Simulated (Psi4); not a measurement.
# AlI (SMILES [Al][I]): MP2/def2-SVP (density fitting, core potential, density fitting for correlation, sweep point 1)

What is the vertical ionisation energy of AlI at MP2/def2-SVP (density fitting, core potential, density fitting for correlation, sweep point 1)? Input form: a Python script.

The results are computed with Psi4 1.11.

## 1. The system as given

The species is AlI (2 atoms), meant as a singlet with charge 0. SMILES: `[Al][I]`. The bond length is the measured one.

Bond lengths: Al1–I2 2.537 Å.

## 2. A single-point energy at MP2/def2-SVP (density fitting, core potential, density fitting for correlation, sweep point 1)

File ali.py:

```python
import psi4

psi4.set_memory(1600000000)
psi4.set_num_threads(1)
psi4.core.set_output_file('ali.out', False)

geom = psi4.geometry("""
Al     0.000000     0.000000     0.000000
I      0.000000     0.000000     2.537102
units angstrom
symmetry c1
""")

psi4.set_options(dict(basis='def2-SVP', reference='rhf', puream=True, scf_type='df', num_frozen_docc=9))

E = psi4.energy("mp2")
print(f'total energy {E:.8f} hartree = {E * 27.211386:.5f} eV')
```

The run is started by

```console
$ python ali.py
```

ali.out:

```text
[...]
    !!!  WARNING: ECP capability is in beta. Please check occupations closely.  !!!
[...]
  Running in c1 symmetry.
[...]
  Nuclear repulsion =   67.787023725396139
[...]
  Multiplicity = 1
[...]
  Nalpha       = 19
  Nbeta        = 19
[...]
    Number of basis functions: 44
[...]
   @DF-RHF iter   1:  -538.40568537847946   -3.69219e+00   9.83502e-03 DIIS/ADIIS
[...]
   @DF-RHF iter  10:  -538.54442564504109   -1.01181e-11   8.08636e-09 DIIS
[...]
    Orbital Energies [Eh]
    ---------------------
    Doubly Occupied:
       1A    -58.504645     2A     -7.715535     3A     -5.566666
       4A     -5.562563     5A     -5.562563     6A     -4.936175
       7A     -3.247006     8A     -3.247006     9A     -3.246746
      10A     -2.261302    11A     -2.259326    12A     -2.259326
      13A     -2.255313    14A     -2.255313    15A     -0.877769
      16A     -0.482491    17A     -0.371407    18A     -0.371407
      19A     -0.317366
[...]
  @DF-RHF Final Energy:  -538.54442564504109
   => Energetics <=
    Nuclear Repulsion Energy =             67.7870237253961392
    One-Electron Energy =                -990.0630478540622335
    Two-Electron Energy =                 383.7315984836250777
    Total Energy =                       -538.5444256450409739
[...]
 Multipole Moments:
 ------------------------------------------------------------------------------------
     Multipole            Electronic (a.u.)      Nuclear  (a.u.)        Total (a.u.)
 ------------------------------------------------------------------------------------
 L = 1.  Multiply by 2.5417464519 to convert [e a0] to [Debye]
 Dipole X            :         -0.0000002            0.0000000           -0.0000002
 Dipole Y            :          0.0000001            0.0000000            0.0000001
 Dipole Z            :         29.6053072          -30.3836614           -0.7783542
 Magnitude           :                                                    0.7783542
[...]
```

On the terminal:

```text
total energy -538.70450185 hartree = -14658.89614 eV
```

It took 1.6 s on 1 thread of Intel Xeon Platinum 8488C (Sapphire Rapids), shared host; peak memory 0.2 GiB.

## 3. The doublet cation, same level

File ali.py:

```python
import psi4

psi4.set_memory('1600 MB')
psi4.set_num_threads(1)
psi4.core.set_output_file('run.log', False)

geom = psi4.geometry("""
1 2
Al     0.000000     0.000000     0.000000
I      0.000000     0.000000     2.537102
symmetry c1
""")

psi4.set_options(dict(basis='def2-SVP', reference='uhf', puream=True, scf_type='df', num_frozen_docc=9, maxiter=150))

energy_value, wavefunction = psi4.energy("mp2", return_wfn=True)
print(f'mp2 energy: {energy_value:.10f} Eh')
```

The run is started by

```console
$ python ali.py
```

run.log:

```text
[...]
    !!!  WARNING: ECP capability is in beta. Please check occupations closely.  !!!
[...]
  Running in c1 symmetry.
[...]
  Nuclear repulsion =   67.787023725396139
[...]
  Multiplicity = 2
[...]
  Nalpha       = 19
  Nbeta        = 18
[...]
    Number of basis functions: 44
[...]
   @DF-UHF iter   1:  -538.11743040068041   -3.40394e+00   8.95949e-03 DIIS/ADIIS
[...]
   @DF-UHF iter  15:  -538.25084573369224   -4.32010e-12   9.52958e-09 DIIS
[...]
   @S^2 Observed:                7.789099007E-01
[...]
    Orbital Energies [Eh]
    ---------------------
    Alpha Occupied:
       1A    -58.802155     2A     -7.945538     3A     -5.804042
       4A     -5.788402     5A     -5.788402     6A     -5.230004
       7A     -3.541775     8A     -3.540045     9A     -3.540045
      10A     -2.496894    11A     -2.491803    12A     -2.491803
      13A     -2.478302    14A     -2.478302    15A     -1.106480
      16A     -0.730665    17A     -0.597450    18A     -0.580052
      19A     -0.580052
    Alpha Virtual:
      20A     -0.197965    21A     -0.197965    22A     -0.105791
      23A     -0.018260    24A      0.144996    25A      0.218753
[...]
  @DF-UHF Final Energy:  -538.25084573369224
   => Energetics <=
    Nuclear Repulsion Energy =             67.7870237253961392
    One-Electron Energy =                -980.8207101428999977
    Two-Electron Energy =                 374.7828406838116848
    Total Energy =                       -538.2508457336921310
  UHF NO Occupations:
  HONO-2 :   17  A 1.9995826
  HONO-1 :   18  A 1.9859588
[...]
 Multipole Moments:
 ------------------------------------------------------------------------------------
     Multipole            Electronic (a.u.)      Nuclear  (a.u.)        Total (a.u.)
 ------------------------------------------------------------------------------------
 L = 1.  Multiply by 2.5417464519 to convert [e a0] to [Debye]
 Dipole X            :          0.0000005            0.0000000            0.0000005
 Dipole Y            :         -0.0000002            0.0000000           -0.0000002
 Dipole Z            :         26.8768431          -30.3836614           -3.5068183
 Magnitude           :                                                    3.5068183
[...]
```

On the terminal:

```text
mp2 energy: -538.3904510097 Eh
```

Run time: 1.7 s. Hardware: 1 thread of Intel Xeon Platinum 8488C (Sapphire Rapids), shared host; peak memory 0.19 GiB.

## 4. Results

At MP2/def2-SVP (density fitting, core potential, density fitting for correlation, sweep point 1), 9 core orbitals frozen:

```
                                                                  quantity          value
                                                 singlet AlI: total energy  -538.70450 Eh
                          singlet AlI: HOMO energy (Hartree–Fock orbitals)       -8.64 eV
                          singlet AlI: LUMO energy (Hartree–Fock orbitals)        0.74 eV
                        singlet AlI: HOMO–LUMO gap (Hartree–Fock orbitals)        9.37 eV
                  singlet AlI: correlation energy (9 core orbitals frozen)     -160.1 mEh
                                              doublet cation: total energy  -538.39045 Eh
doublet cation: HOMO energy (Hartree–Fock orbitals) (highest over α and β)      -15.62 eV
 doublet cation: LUMO energy (Hartree–Fock orbitals) (lowest over α and β)       -7.39 eV
               doublet cation: correlation energy (9 core orbitals frozen)     -139.6 mEh
                         doublet cation: ⟨S²⟩ of the reference determinant          0.779
                        vertical ionisation energy (to the doublet cation)       8.546 eV
```

What this shows: Removing an electron at fixed nuclei costs 8.55 eV (197 kcal/mol).
